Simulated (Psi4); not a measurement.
# wB97M-V/6-31G(d) (spherical functions) run of C2H7AlO (SMILES C[CH2][AlH][OH])

Aim: the energy change on altering one bond length of C2H7AlO at wB97M-V/6-31G* (spherical functions), from 2 runs. 

The results are computed with Psi4 1.11.

### 1 Starting point

C2H7AlO has 11 atoms, charge 0, and is taken as a singlet. As SMILES, `C[CH2][AlH][OH]`. The shape is that of a PBE0-D4/def2-TZVP optimisation. This is one conformer, not always the lowest.

Bond lengths: C1–C2 1.529 Å, C2–Al3 1.957 Å, Al3–O4 1.701 Å, C1–H5 1.094 Å, C1–H6 1.094 Å, C1–H7 1.094 Å, C2–H8 1.098 Å, C2–H9 1.098 Å, Al3–H10 1.582 Å, O4–H11 0.956 Å. Some angles: C1–C2–Al3 116.3°, C2–Al3–O4 121.1°, C1–C2–H8 110.2°, C1–C2–H9 110.2°, Al3–C2–H8 107.6°, Al3–C2–H9 107.6°, C2–C1–H5 111.7°, C2–C1–H6 112.3°, C2–C1–H7 111.7°, C2–Al3–H10 123.9°.

### 2 A single-point energy at wB97M-V/6-31G(d) (spherical functions)

job.py

```python
import psi4

psi4.set_memory('2200 MB')
psi4.set_num_threads(1)
psi4.set_output_file('psi4.out', False)

mol = psi4.geometry("""
0 1
C     -2.10061956     1.56733885     0.20106686
C      0.33240283     0.73321374     1.51556035
Al     2.37066142    -1.79127139    -0.26040426
O      1.44110514    -2.97972015    -3.09782804
H     -3.38449949    -0.02248774    -0.11092692
H     -3.14185865     2.97631865     1.29937568
H     -1.72078461     2.40618827    -1.64954193
H     -0.09316350    -0.01889726     3.40282983
H      1.54730775     2.37500779     1.88575770
H      4.95542882    -2.87748597     0.77932305
H     -0.08277000    -2.47573020    -3.92647294
units au
symmetry c1
""")

psi4.set_options({
    'reference': 'rks',
    'puream': True,
    'e_convergence': 1e-09,
    'd_convergence': 1e-08,
    'scf_type': 'pk',
    'dft_radial_points': 99,
    'dft_spherical_points': 590,
})

result = psi4.energy("wb97m-v/6-31G*", molecule=mol)
print(f'wb97m-v/6-31G* energy: {result:.10f} Eh')
for k, v in sorted(psi4.core.scalar_variables().items()):
    print(f'{k:45s} {v:18.10f}')
```

Run with:

```console
python job.py
```

psi4.out:

```text
[...]
  Running in c1 symmetry.
[...]
  Nuclear repulsion =  154.697806253555740
[...]
  Multiplicity = 1
[...]
  Nalpha       = 20
  Nbeta        = 20
[...]
    Number of basis functions: 74
[...]
   @RKS iter   1:  -397.71963849607562   -7.88818e-01   1.06105e-02 DIIS/ADIIS
[...]
   @RKS iter  11:  -398.00251137360601   -2.04068e-11   9.67679e-09 DIIS
[...]
    Orbital Energies [Eh]
    ---------------------
    Doubly Occupied:
       1A    -56.283673     2A    -19.323524     3A    -10.341892
       4A    -10.325892     5A     -4.271399     6A     -2.788552
       7A     -2.782620     8A     -2.780737     9A     -1.088413
      10A     -0.865551    11A     -0.720680    12A     -0.599174
      13A     -0.539199    14A     -0.524756    15A     -0.470972
      16A     -0.447181    17A     -0.440021    18A     -0.420805
      19A     -0.414731    20A     -0.350486
[...]
  @RKS Final Energy:  -398.00251137360601
   => Energetics <=
    Nuclear Repulsion Energy =            154.6978062535557399
    One-Electron Energy =                -855.3855199232748419
    Two-Electron Energy =                 332.1362036424564508
    DFT Exchange-Correlation Energy =     -29.6128651560075475
    Empirical Dispersion Energy =           0.0000000000000000
    VV10 Nonlocal Energy =                  0.1618638096641686
    Total Energy =                       -398.0025113736060121
[...]
 Multipole Moments:
 ------------------------------------------------------------------------------------
     Multipole            Electronic (a.u.)      Nuclear  (a.u.)        Total (a.u.)
 ------------------------------------------------------------------------------------
 L = 1.  Multiply by 2.5417464519 to convert [e a0] to [Debye]
 Dipole X            :          4.0794651           -4.6868172           -0.6073521
 Dipole Y            :         -4.2223144            4.7045078            0.4821935
 Dipole Z            :         -2.2248895            2.3355370            0.1106475
 Magnitude           :                                                    0.7833454
[...]
```

On the terminal:

```text
wb97m-v/6-31G* energy: -398.0025113736 Eh
CURRENT ENERGY                                   -398.0025113736
CURRENT REFERENCE ENERGY                         -398.0025113736
DD SOLVATION ENERGY                                 0.0000000000
DFT FUNCTIONAL TOTAL ENERGY                      -398.0025113736
DFT TOTAL ENERGY                                 -398.0025113736
DFT VV10 ENERGY                                     0.1618638097
DFT XC ENERGY                                     -29.6128651560
GRID ELECTRONS ALPHA                               19.9999957058
GRID ELECTRONS BETA                                19.9999957058
GRID ELECTRONS TOTAL                               39.9999914115
NUCLEAR REPULSION ENERGY                          154.6978062536
ONE-ELECTRON ENERGY                              -855.3855199233
PCM POLARIZATION ENERGY                             0.0000000000
PE ENERGY                                           0.0000000000
SCF ITERATION ENERGY                             -398.0025113736
SCF ITERATIONS                                     11.0000000000
SCF TOTAL ENERGY                                 -398.0025113736
TWO-ELECTRON ENERGY                               332.1362036425
XC GRID RADIAL POINTS                              99.0000000000
XC GRID SPHERICAL POINTS                          590.0000000000
XC GRID TOTAL POINTS                           607087.0000000000
```

It took 2.5 min on 1 thread of AMD EPYC 9R45 (Zen 5), shared host; peak memory 1.7 GiB.

### 3 The distorted shape, same level

c2h7alo.json

```json
{
  "schema_name": "qcschema_input",
  "schema_version": 1,
  "molecule": {
    "schema_name": "qcschema_molecule",
    "schema_version": 2,
    "symbols": ["C", "C", "Al", "O", "H", "H", "H", "H", "H", "H", "H"],
    "geometry": [-2.83058108, 1.81759528, -0.19331142, 0.33240283, 0.73321374, 1.51556035, 2.37066142, -1.79127139, -0.26040426, 1.44110514, -2.97972015, -3.09782804, -4.11446101, 0.22776869, -0.50530521, -3.87182017, 3.22657508, 0.9049974, -2.45074613, 2.65644471, -2.04392022, -0.0931635, -0.01889726, 3.40282983, 1.54730775, 2.37500779, 1.8857577, 4.95542882, -2.87748597, 0.77932305, -0.08277, -2.4757302, -3.92647294],
    "molecular_charge": 0,
    "molecular_multiplicity": 1,
    "fix_symmetry": "c1"
  },
  "driver": "energy",
  "model": {
    "method": "wb97m-v",
    "basis": "6-31G*"
  },
  "keywords": {
    "puream": true,
    "e_convergence": 1e-09,
    "d_convergence": 1e-08,
    "scf_type": "pk",
    "dft_radial_points": 99,
    "dft_spherical_points": 590
  }
}
```

Run with:

```console
psi4 --qcschema c2h7alo.json -n 1 --memory 2200MB
```

stdout:

```text
[...]
  Running in c1 symmetry.
[...]
  Nuclear repulsion =  147.506337466200165
[...]
  Multiplicity = 1
[...]
  Nalpha       = 20
  Nbeta        = 20
[...]
    Number of basis functions: 74
[...]
   @RKS iter   1:  -397.70285307273679   -1.22488e+00   9.95848e-03 DIIS/ADIIS
[...]
   @RKS iter  12:  -397.94813886712609   -1.93268e-12   2.58356e-09 DIIS
[...]
    Orbital Energies [Eh]
    ---------------------
    Doubly Occupied:
       1A    -56.285940     2A    -19.320444     3A    -10.366632
       4A    -10.351745     5A     -4.273160     6A     -2.790361
       7A     -2.784456     8A     -2.782452     9A     -1.085337
      10A     -0.810483    11A     -0.747610    12A     -0.596719
      13A     -0.509700    14A     -0.500743    15A     -0.469385
      16A     -0.459107    17A     -0.429791    18A     -0.411983
      19A     -0.401914    20A     -0.355376
[...]
  @RKS Final Energy:  -397.94813886712609
   => Energetics <=
    Nuclear Repulsion Energy =            147.5063374662001650
    One-Electron Energy =                -841.0494969081897807
    Two-Electron Energy =                 324.9412476850618532
    DFT Exchange-Correlation Energy =     -29.5088687762495248
    Empirical Dispersion Energy =           0.0000000000000000
    VV10 Nonlocal Energy =                  0.1626416660511538
    Total Energy =                       -397.9481388671260902
[...]
 Multipole Moments:
 ------------------------------------------------------------------------------------
     Multipole            Electronic (a.u.)      Nuclear  (a.u.)        Total (a.u.)
 ------------------------------------------------------------------------------------
 L = 1.  Multiply by 2.5417464519 to convert [e a0] to [Debye]
 Dipole X            :          4.7213191           -5.3311018           -0.6097827
 Dipole Y            :         -4.4377326            4.9253912            0.4876586
 Dipole Z            :         -1.8710186            1.9874476            0.1164289
 Magnitude           :                                                    0.7894312
[...]
```

The result, in JSON:

```text
{
 "driver": "energy",
 "model": {
  "method": "wb97m-v",
  "basis": "6-31G*"
 },
 "success": true,
 "return_result": -397.9481388671261,
 "properties": {
  "calcinfo_nbasis": 74,
  "calcinfo_nmo": 74,
  "calcinfo_nalpha": 20,
  "calcinfo_nbeta": 20,
  "calcinfo_natom": 11,
  "nuclear_repulsion_energy": 147.50633746620016,
  "return_energy": -397.9481388671261,
  "scf_one_electron_energy": -841.0494969081898,
  "scf_two_electron_energy": 324.94124768506185,
  "scf_vv10_energy": 0.1626416660511538,
  "scf_xc_energy": -29.508868776249525,
  "scf_dipole_moment": [-0.6097826955444603, 0.487658595990589, 0.11642894469556975],
  "scf_total_energy": -397.9481388671261,
  "scf_iterations": 12
 }
}
```

It took 2.8 min on 1 thread of AMD EPYC 9R45 (Zen 5), shared host; peak memory 1.7 GiB.

### 4 Outcome

At wB97M-V/6-31G* (spherical functions):

| quantity | value |
| --- | --- |
| first shape: total energy | -398.00251 Eh |
| first shape: dipole moment | 1.99 D |
| first shape: HOMO energy | -9.54 eV |
| first shape: LUMO energy | 1.30 eV |
| first shape: HOMO–LUMO gap | 10.84 eV |
| distorted shape: total energy | -397.94814 Eh |
| distorted shape: dipole moment | 2.01 D |
| distorted shape: HOMO energy | -9.67 eV |
| distorted shape: LUMO energy | 1.35 eV |
| distorted shape: HOMO–LUMO gap | 11.02 eV |
| energy change with the C1–C2 bond stretched from 1.529 to 1.987 Å | 1.480 eV |

In words: With the C1–C2 bond stretched from 1.529 to 1.987 Å the energy rises by 1.48 eV (143 kJ/mol). The first shape isn't relaxed at this level, so the change isn't measured from a minimum.
